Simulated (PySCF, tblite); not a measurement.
# C₄H₇N₃: deprotonation, NMR shifts, part 2 of 4

tblite 0.8.0 and PySCF 2.14.0. Atoms count from 0.

## 9. Single point (C4H6N3−, C=C1C=N[N-]N1C): M06-2X/ma-def2-SVP

Geometry: PBE0-D3(BJ)/def2-SVP.

What the job is given:

```
{"job": {"kind": "sp", "xc": "M06-2X", "basis": "ma-def2-SVP", "grid": 3}, "charge": -1, "multiplicity": 1}
C     -1.119337    -1.137112    -0.297128
C     -0.645038     0.168118    -0.272665
C     -1.213646     1.454626    -0.526579
N     -0.282346     2.414873    -0.353619
N      0.847319     1.902945    -0.010625
N      0.646174     0.536056     0.044066
C      1.698788    -0.341675     0.391933
H     -2.159897    -1.335665    -0.559630
H     -0.475321    -1.984437    -0.052261
H     -2.236863     1.688896    -0.819223
H      1.913623    -1.068899    -0.417208
H      2.595793     0.265189     0.580869
H      1.460716    -0.932990     1.299374
```

The log of the run:

```text
coarse grid: 50912 points
cycle   1  E = -319.8111270008  dE =  1.387e+00  |g| = 4.740e-01  |ddm| = 5.052e+00
cycle   2  E = -319.8022699985  dE =  8.857e-03  |g| = 5.608e-01  |ddm| = 1.757e+00
cycle   3  E = -319.8763711802  dE = -7.410e-02  |g| = 1.101e-01  |ddm| = 9.022e-01
cycle   4  E = -319.8787397864  dE = -2.369e-03  |g| = 5.216e-02  |ddm| = 2.943e-01
cycle   5  E = -319.8793568074  dE = -6.170e-04  |g| = 1.356e-02  |ddm| = 1.093e-01
cycle   6  E = -319.8793987192  dE = -4.191e-05  |g| = 4.612e-03  |ddm| = 2.557e-02
cycle   7  E = -319.8794047815  dE = -6.062e-06  |g| = 1.262e-03  |ddm| = 1.097e-02
final grid: 157032 points
cycle   8  E = -319.8789035765  dE = -2.924e-06  |g| = 1.814e-03  |ddm| = 3.257e-02
cycle   9  E = -319.8789032563  dE =  3.202e-07  |g| = 2.351e-03  |ddm| = 7.171e-03
cycle  10  E = -319.8789043988  dE = -1.143e-06  |g| = 2.684e-04  |ddm| = 2.934e-03
cycle  11  E = -319.8789044171  dE = -1.833e-08  |g| = 1.025e-04  |ddm| = 5.334e-04
cycle  12  E = -319.8789044196  dE = -2.430e-09  |g| = 5.212e-05  |ddm| = 3.520e-04
converged SCF energy = -319.8789044196
```

Wall time 22 s (1 thread of Intel Xeon at 2.70GHz, shared host); peak memory 0.59 GiB.

## 10. Geometry optimisation with GFN2-xTB

This step treats C₄H₆N₃−, `[CH2-]n1nncc1C`.

What the job is given:

```
{"job": {"kind": "relax", "xc": "GFN2-xTB", "basis": "xTB"}, "charge": -1, "multiplicity": 1}
C     -1.120200    -1.228600    -0.085200
C     -0.644600     0.179600    -0.192400
C     -1.219300     1.366300    -0.477700
N     -0.310500     2.371800    -0.436900
N      0.823500     1.841600    -0.074600
N      0.643000     0.526700     0.059500
C      1.763800    -0.301700     0.426700
H     -0.992700    -1.632500     0.935800
H     -2.198600    -1.257900    -0.318400
H     -0.626500    -1.893300    -0.780700
H     -2.281000     1.568200    -0.749700
H      2.628700     0.338900     0.544700
H      1.560300    -0.815900     1.409700
```

The log of the run:

```text
step      E/eV     max force
  0    -558.14064    3.078
  1    -558.29807    1.377
  2    -558.32983    0.442
  3    -558.34191    0.363
  4    -558.35764    0.371
  5    -558.36810    0.350
  6    -558.38020    0.267
  7    -558.39257    0.371
  8    -558.40678    0.363
  9    -558.41924    0.347
 10    -558.42883    0.277
 11    -558.43519    0.179
 12    -558.44041    0.161
 13    -558.44412    0.159
 14    -558.44709    0.132
 15    -558.45057    0.141
 16    -558.45453    0.154
 17    -558.45781    0.148
 18    -558.46019    0.126
 19    -558.46241    0.118
 20    -558.46506    0.136
 21    -558.46804    0.150
 22    -558.47056    0.136
 23    -558.47235    0.127
 24    -558.47352    0.074
 25    -558.47437    0.071
 26    -558.47482    0.067
 27    -558.47512    0.043
 28    -558.47536    0.042
 29    -558.47553    0.029
 30    -558.47564    0.031
 31    -558.47574    0.029
 32    -558.47583    0.033
 33    -558.47593    0.029
 34    -558.47603    0.030
 35    -558.47612    0.028
 36    -558.47621    0.027
 37    -558.47627    0.026
 38    -558.47632    0.019
 39    -558.47635    0.012
 40    -558.47637    0.011
 41    -558.47638    0.009
```

Step by step: (not every step is listed)

| step | energy from step 0 (eV) | largest force (eV/Å) |
| --- | --- | --- |
| 0 | 0.0000 | 3.0777 |
| 1 | -0.1574 | 1.3766 |
| 2 | -0.1892 | 0.4416 |
| 3 | -0.2013 | 0.3630 |
| 4 | -0.2170 | 0.3713 |
| 5 | -0.2275 | 0.3499 |
| 6 | -0.2396 | 0.2666 |
| 7 | -0.2519 | 0.3708 |
| 8 | -0.2661 | 0.3633 |
| 10 | -0.2882 | 0.2770 |
| 12 | -0.2998 | 0.1611 |
| 14 | -0.3065 | 0.1317 |
| 16 | -0.3139 | 0.1541 |
| 18 | -0.3196 | 0.1256 |
| 20 | -0.3244 | 0.1355 |
| 22 | -0.3299 | 0.1360 |
| 24 | -0.3329 | 0.0738 |
| 26 | -0.3342 | 0.0666 |
| 28 | -0.3347 | 0.0424 |
| 30 | -0.3350 | 0.0309 |
| 32 | -0.3352 | 0.0330 |
| 34 | -0.3354 | 0.0299 |
| 36 | -0.3356 | 0.0269 |
| 37 | -0.3356 | 0.0260 |
| 38 | -0.3357 | 0.0186 |
| 39 | -0.3357 | 0.0115 |
| 40 | -0.3357 | 0.0109 |
| 41 | -0.3357 | 0.0088 |

Distances of close pairs at the start and the end, largest changes first:

| bond | before (Å) | after (Å) | change (Å) |
| --- | --- | --- | --- |
| N5–C6 | 1.441 | 1.364 | -0.077 |
| C1–C2 | 1.349 | 1.390 | +0.041 |
| C6–H12 | 1.128 | 1.089 | -0.039 |
| C2–H10 | 1.114 | 1.079 | -0.036 |
| N3–N4 | 1.303 | 1.331 | +0.028 |
| C2–N3 | 1.356 | 1.330 | -0.026 |
| C0–H8 | 1.104 | 1.090 | -0.013 |
| C0–H9 | 1.081 | 1.095 | +0.013 |

The final coordinates are the input of the step that follows.

## 11. Infrared spectrum with GFN2-xTB

What the job is given:

```
{"job": {"kind": "ir", "xc": "GFN2-xTB", "basis": "xTB"}, "charge": -1, "multiplicity": 1}
C     -1.093584    -1.194568    -0.009828
C     -0.608384     0.203910    -0.137766
C     -1.242782     1.378877    -0.523732
N     -0.372645     2.383965    -0.502622
N      0.800857     1.898248    -0.105136
N      0.681162     0.585336     0.113178
C      1.737317    -0.231335     0.392853
H     -0.967661    -1.568133     1.012543
H     -2.151418    -1.245244    -0.269306
H     -0.535018    -1.863770    -0.671752
H     -2.273465     1.518237    -0.809316
H      2.589193     0.307762     0.796822
H      1.462246    -1.110189     0.974778
```

The log of the run:

```text
mode    cm-1     km/mol
  1     121.6      0.13
  2     203.2      0.59
  3     262.7      0.87
  4     301.0      3.82
  5     376.4     13.03
  6     429.4      2.88
  7     603.1      9.48
  8     633.4     70.10
  9     644.4     59.58
 10     706.3    245.19
 11     787.6      0.21
 12     790.0      0.09
 13     938.6     11.12
 14     991.9     19.95
 15    1039.7      2.43
 16    1049.0      9.89
 17    1105.3     18.52
 18    1197.9     45.87
 19    1214.0     69.82
 20    1297.1     22.36
 21    1387.0     29.82
 22    1403.2     15.81
 23    1439.7     94.85
 24    1487.8      0.24
 25    1504.4     16.42
 26    1520.3     99.21
 27    1545.4     25.48
 28    2897.3     87.47
 29    2928.8     25.01
 30    2940.4    291.34
 31    2992.7    283.03
 32    2994.4      0.28
 33    3063.1    197.51
ZPE 255.984  H(298)-E 275.665  G(298)-E 176.997 kJ/mol  S 330.93 J/(mol K)
```

The strongest bands and the atoms that carry them (share of the mass-weighted mode):

| cm⁻¹ | km/mol | atoms |
| --- | --- | --- |
| 633 | 70.1 | N4 23 %, N5 20 %, N3 14 %, H11 11 % |
| 706 | 245.2 | H11 29 %, H12 27 %, C6 17 % |
| 1440 | 94.8 | H12 37 %, H11 36 %, N5 13 % |
| 1520 | 99.2 | N5 42 %, C6 20 %, C1 12 % |
| 2897 | 87.5 | H7 69 %, H9 23 % |
| 2940 | 291.3 | H12 56 %, H9 27 %, H7 11 % |
| 2993 | 283.0 | H11 72 %, H8 20 % |
| 3063 | 197.5 | H10 92 % |

## 12. Geometry optimisation at PBE0-D3(BJ)/def2-SVP

This step treats C4H6N3−, `[CH2-]n1nncc1C`.

Settings changed since step 11:

```diff
@@ -1,2 +1,2 @@
-{"job": {"kind": "ir", "xc": "GFN2-xTB", "basis": "xTB"}, "charge": -1, "multiplicity": 1}
+{"job": {"xc": "PBE0", "basis": "def2-SVP", "d3": "d3bj", "grid": 1, "kind": "geom"}, "charge": -1, "multiplicity": 1}
 C     -1.093584    -1.194568    -0.009828
```

The log of the run:

```text
step   0  E = -319.62783022  max force = 0.020668
step   1  E = -319.63058199  max force = 0.003936
step   2  E = -319.63090708  max force = 0.001079
step   3  E = -319.63117897  max force = 0.001471
step   4  E = -319.63121557  max force = 0.000768
step   5  E = -319.63121945  max force = 0.000049
optimisation converged
```

It took 52 s on 1 thread of Intel Xeon at 2.70GHz, shared host; peak memory 0.52 GiB.

The steps of the relaxation:

| step | energy from step 0 (eV) | largest force component (eV/Å) |
| --- | --- | --- |
| 0 | 0.0000 | 1.0628 |
| 1 | -0.0749 | 0.2024 |
| 2 | -0.0837 | 0.0555 |
| 3 | -0.0911 | 0.0756 |
| 4 | -0.0921 | 0.0395 |
| 5 | -0.0922 | 0.0025 |

Close pairs (by a distance rule), those that changed most:

| bond | before (Å) | after (Å) | change (Å) |
| --- | --- | --- | --- |
| N5–C6 | 1.364 | 1.413 | +0.049 |
| C6–H12 | 1.089 | 1.105 | +0.016 |
| C0–H9 | 1.095 | 1.109 | +0.015 |
| C6–H11 | 1.086 | 1.100 | +0.014 |
| C2–H10 | 1.079 | 1.091 | +0.013 |
| N3–N4 | 1.331 | 1.319 | -0.012 |
| C0–H7 | 1.096 | 1.107 | +0.011 |
| C0–H8 | 1.090 | 1.102 | +0.011 |

The next job starts from the end point, and lists it.

| at the end point | value |
| --- | --- |
| point group (found at 0.08 Å tolerance) | C1 |
| rotational constants (GHz, main isotopes) | 4.320, 3.359, 1.921 |

## 13. Single point (C₄H₆N₃−, [CH2-]n1nncc1C): M06-2X/ma-def2-SVP

Geometry: PBE0-D3(BJ)/def2-SVP.

What the job is given:

```
{"job": {"kind": "sp", "xc": "M06-2X", "basis": "ma-def2-SVP", "grid": 3}, "charge": -1, "multiplicity": 1}
C     -1.041820    -1.219179    -0.106343
C     -0.657647     0.207135    -0.097414
C     -1.303454     1.405413    -0.400252
N     -0.411382     2.404208    -0.353642
N      0.760854     1.903230    -0.014228
N      0.633982     0.577083     0.129818
C      1.713588    -0.303883     0.361639
H     -1.123318    -1.656028     0.907783
H     -2.004073    -1.376642    -0.619016
H     -0.233422    -1.784577    -0.613401
H     -2.353394     1.571720    -0.647675
H      2.601228     0.303167     0.592160
H      1.468863    -0.974068     1.205597
```

The log of the run:

```text
coarse grid: 50912 points
cycle   1  E = -319.7997408346  dE =  1.398e+00  |g| = 4.723e-01  |ddm| = 5.115e+00
cycle   2  E = -319.8115992689  dE = -1.186e-02  |g| = 4.819e-01  |ddm| = 3.095e+00
cycle   3  E = -319.8626409944  dE = -5.104e-02  |g| = 8.899e-02  |ddm| = 1.604e+00
cycle   4  E = -319.8640452635  dE = -1.404e-03  |g| = 4.526e-02  |ddm| = 2.586e-01
cycle   5  E = -319.8645356554  dE = -4.904e-04  |g| = 1.077e-02  |ddm| = 1.475e-01
cycle   6  E = -319.8645702127  dE = -3.456e-05  |g| = 4.782e-03  |ddm| = 3.964e-02
cycle   7  E = -319.8645767188  dE = -6.506e-06  |g| = 1.092e-03  |ddm| = 1.956e-02
final grid: 157032 points
cycle   8  E = -319.8641468435  dE = -3.873e-06  |g| = 1.929e-03  |ddm| = 3.231e-02
cycle   9  E = -319.8641466973  dE =  1.462e-07  |g| = 2.320e-03  |ddm| = 1.233e-02
cycle  10  E = -319.8641478622  dE = -1.165e-06  |g| = 3.596e-04  |ddm| = 4.232e-03
cycle  11  E = -319.8641478962  dE = -3.395e-08  |g| = 8.537e-05  |ddm| = 1.591e-03
cycle  12  E = -319.8641479030  dE = -6.759e-09  |g| = 6.656e-05  |ddm| = 2.131e-03
converged SCF energy = -319.8641479030
```

Run time: 24 s. Hardware: 1 thread of Intel Xeon at 2.70GHz, shared host; peak memory 0.61 GiB.

## 14. Relaxing the molecule with GFN2-xTB

This step treats C₄H₆N₃−, `CC1=C=N[N-]N1C`.

What the job is given:

```
{"job": {"kind": "relax", "xc": "GFN2-xTB", "basis": "xTB"}, "charge": -1, "multiplicity": 1}
C     -1.120200    -1.228600    -0.085200
C     -0.644600     0.179600    -0.192400
C     -1.219300     1.366300    -0.477700
N     -0.310500     2.371800    -0.436900
N      0.823500     1.841600    -0.074600
N      0.643000     0.526700     0.059500
C      1.763800    -0.301700     0.426700
H     -0.992700    -1.632500     0.935800
H     -2.198600    -1.257900    -0.318400
H     -0.626500    -1.893300    -0.780700
H      1.958400    -1.065100    -0.344900
H      2.628700     0.338900     0.544700
H      1.560300    -0.815900     1.409700
```

The log of the run:

```text
step      E/eV     max force
  0    -556.74502    5.496
  1    -557.06719    1.671
  2    -557.11015    0.499
  3    -557.11913    0.211
  4    -557.12443    0.150
  5    -557.12864    0.136
  6    -557.13101    0.123
  7    -557.13245    0.080
  8    -557.13335    0.063
  9    -557.13381    0.046
 10    -557.13398    0.031
 11    -557.13409    0.036
 12    -557.13422    0.036
 13    -557.13435    0.030
 14    -557.13447    0.027
 15    -557.13459    0.036
 16    -557.13478    0.046
 17    -557.13507    0.052
 18    -557.13536    0.050
 19    -557.13555    0.030
 20    -557.13565    0.022
 21    -557.13571    0.017
 22    -557.13574    0.012
 23    -557.13575    0.007
```

Relaxation path:

| step | energy from step 0 (eV) | largest force (eV/Å) |
| --- | --- | --- |
| 0 | 0.0000 | 5.4963 |
| 1 | -0.3222 | 1.6713 |
| 2 | -0.3651 | 0.4989 |
| 3 | -0.3741 | 0.2107 |
| 4 | -0.3794 | 0.1502 |
| 5 | -0.3836 | 0.1355 |
| 6 | -0.3860 | 0.1231 |
| 7 | -0.3874 | 0.0796 |
| 8 | -0.3883 | 0.0630 |
| 9 | -0.3888 | 0.0463 |
| 10 | -0.3890 | 0.0315 |
| 11 | -0.3891 | 0.0357 |
| 12 | -0.3892 | 0.0361 |
| 13 | -0.3893 | 0.0296 |
| 14 | -0.3895 | 0.0270 |
| 15 | -0.3896 | 0.0365 |
| 16 | -0.3898 | 0.0455 |
| 17 | -0.3901 | 0.0522 |
| 18 | -0.3903 | 0.0503 |
| 19 | -0.3905 | 0.0298 |
| 20 | -0.3906 | 0.0216 |
| 21 | -0.3907 | 0.0173 |
| 22 | -0.3907 | 0.0122 |
| 23 | -0.3907 | 0.0073 |

Close pairs (by a distance rule), those that changed most:

| bond | before (Å) | after (Å) | change (Å) |
| --- | --- | --- | --- |
| C1–C2 | 1.349 | 1.395 | +0.046 |
| C2–N3 | 1.356 | 1.394 | +0.038 |
| C1–N5 | 1.357 | 1.392 | +0.035 |
| C6–H12 | 1.128 | 1.099 | -0.029 |
| C0–H9 | 1.081 | 1.099 | +0.018 |
| N4–N5 | 1.334 | 1.350 | +0.016 |
| C0–H8 | 1.104 | 1.090 | -0.014 |
| N5–C6 | 1.441 | 1.428 | -0.013 |

The next job starts from the end point, and lists it.

## 15. Harmonic vibrations with GFN2-xTB

What the job is given:

```
{"job": {"kind": "ir", "xc": "GFN2-xTB", "basis": "xTB"}, "charge": -1, "multiplicity": 1}
C     -1.111449    -1.206606    -0.078268
C     -0.663757     0.213955    -0.184060
C     -1.335111     1.392135    -0.512748
N     -0.321404     2.345915    -0.429217
N      0.828094     1.856327    -0.096759
N      0.668754     0.525719     0.068854
C      1.754824    -0.324881     0.439560
H     -0.957075    -1.612709     0.931153
H     -2.174772    -1.264402    -0.309391
H     -0.571765    -1.858357    -0.779433
H      1.945815    -1.088102    -0.328294
H      2.649143     0.290994     0.554565
H      1.553860    -0.840274     1.389560
```

The log of the run:

```text
mode    cm-1     km/mol
  1     106.6      0.32
  2     144.5      0.66
  3     182.5      0.40
  4     235.7      2.79
  5     244.6      0.10
  6     372.3      0.07
  7     567.5      0.07
  8     628.9      1.22
  9     649.1      1.39
 10     726.1      4.82
 11     902.8     11.40
 12     986.3      7.22
 13    1008.1     19.47
 14    1021.9      2.86
 15    1066.0     13.42
 16    1094.9      0.32
 17    1158.1     66.24
 18    1201.8    186.92
 19    1265.9     44.98
 20    1338.4     71.67
 21    1388.0      4.70
 22    1393.9      4.78
 23    1427.0      2.69
 24    1478.5      0.46
 25    1498.0      1.33
 26    1507.8      0.06
 27    1514.0      5.41
 28    2846.6     26.98
 29    2851.4    213.71
 30    2876.6     29.37
 31    2890.0    229.08
 32    2980.0     53.70
 33    3007.3     72.80
ZPE 254.572  H(298)-E 275.462  G(298)-E 173.584 kJ/mol  S 341.70 J/(mol K)
```

Which atoms move in the most intense modes:

| cm⁻¹ | km/mol | atoms |
| --- | --- | --- |
| 1158 | 66.2 | C1 27 %, C2 21 %, N3 12 %, N4 11 % |
| 1202 | 186.9 | N4 35 %, N5 27 %, N3 19 %, C6 11 % |
| 1266 | 45.0 | N5 35 %, N4 18 %, C1 12 %, C2 11 % |
| 1338 | 71.7 | N5 32 %, N3 24 %, N4 13 %, C6 12 % |
| 2851 | 213.7 | H10 34 %, H12 33 %, H7 12 %, H9 12 % |
| 2890 | 229.1 | H12 36 %, H10 35 %, H9 12 %, H7 12 % |
| 2980 | 53.7 | H11 93 % |
| 3007 | 72.8 | H8 93 % |

## 16. Relaxing the molecule at PBE0-D3(BJ)/def2-SVP

This step treats C₄H₆N₃−, `CC1=C=N[N-]N1C`.

Settings changed since step 15:

```diff
@@ -1,2 +1,2 @@
-{"job": {"kind": "ir", "xc": "GFN2-xTB", "basis": "xTB"}, "charge": -1, "multiplicity": 1}
+{"job": {"xc": "PBE0", "basis": "def2-SVP", "d3": "d3bj", "grid": 1, "kind": "geom"}, "charge": -1, "multiplicity": 1}
 C     -1.111449    -1.206606    -0.078268
```

The log of the run:

```text
step   0  E = -319.60452639  max force = 0.014927
step   1  E = -319.60509945  max force = 0.004877
step   2  E = -319.60527317  max force = 0.003210
step   3  E = -319.60542975  max force = 0.002491
step   4  E = -319.60550704  max force = 0.002698
step   5  E = -319.60562714  max force = 0.001786
step   6  E = -319.60568086  max force = 0.000981
step   7  E = -319.60569163  max force = 0.001441
step   8  E = -319.60571504  max force = 0.000827
step   9  E = -319.60573204  max force = 0.000641
step  10  E = -319.60573713  max force = 0.000744
step  11  E = -319.60573878  max force = 0.000306
optimisation converged
```

Wall time 99 s (1 thread of Intel Xeon at 2.70GHz, shared host); peak memory 0.52 GiB.

Step by step:

| step | energy from step 0 (eV) | largest force component (eV/Å) |
| --- | --- | --- |
| 0 | 0.0000 | 0.7676 |
| 1 | -0.0156 | 0.2508 |
| 2 | -0.0203 | 0.1651 |
| 3 | -0.0246 | 0.1281 |
| 4 | -0.0267 | 0.1387 |
| 5 | -0.0300 | 0.0918 |
| 6 | -0.0314 | 0.0504 |
| 7 | -0.0317 | 0.0741 |
| 8 | -0.0323 | 0.0425 |
| 9 | -0.0328 | 0.0330 |
| 10 | -0.0329 | 0.0383 |
| 11 | -0.0330 | 0.0157 |

Distances of close pairs at the start and the end, largest changes first:

| bond | before (Å) | after (Å) | change (Å) |
| --- | --- | --- | --- |
| C1–N5 | 1.392 | 1.373 | -0.019 |
| C2–N3 | 1.394 | 1.405 | +0.011 |
| C0–H8 | 1.090 | 1.100 | +0.010 |
| C0–H7 | 1.099 | 1.109 | +0.010 |
| C0–H9 | 1.099 | 1.109 | +0.010 |
| C6–H11 | 1.092 | 1.100 | +0.008 |
| N4–N5 | 1.350 | 1.343 | -0.007 |
| C6–H10 | 1.099 | 1.107 | +0.007 |

The end geometry stands in the next job.

| at the end point | value |
| --- | --- |
| rotational constants (GHz, main isotopes) | 4.042, 3.421, 1.897 |

(Continued in part 3 of 4.)
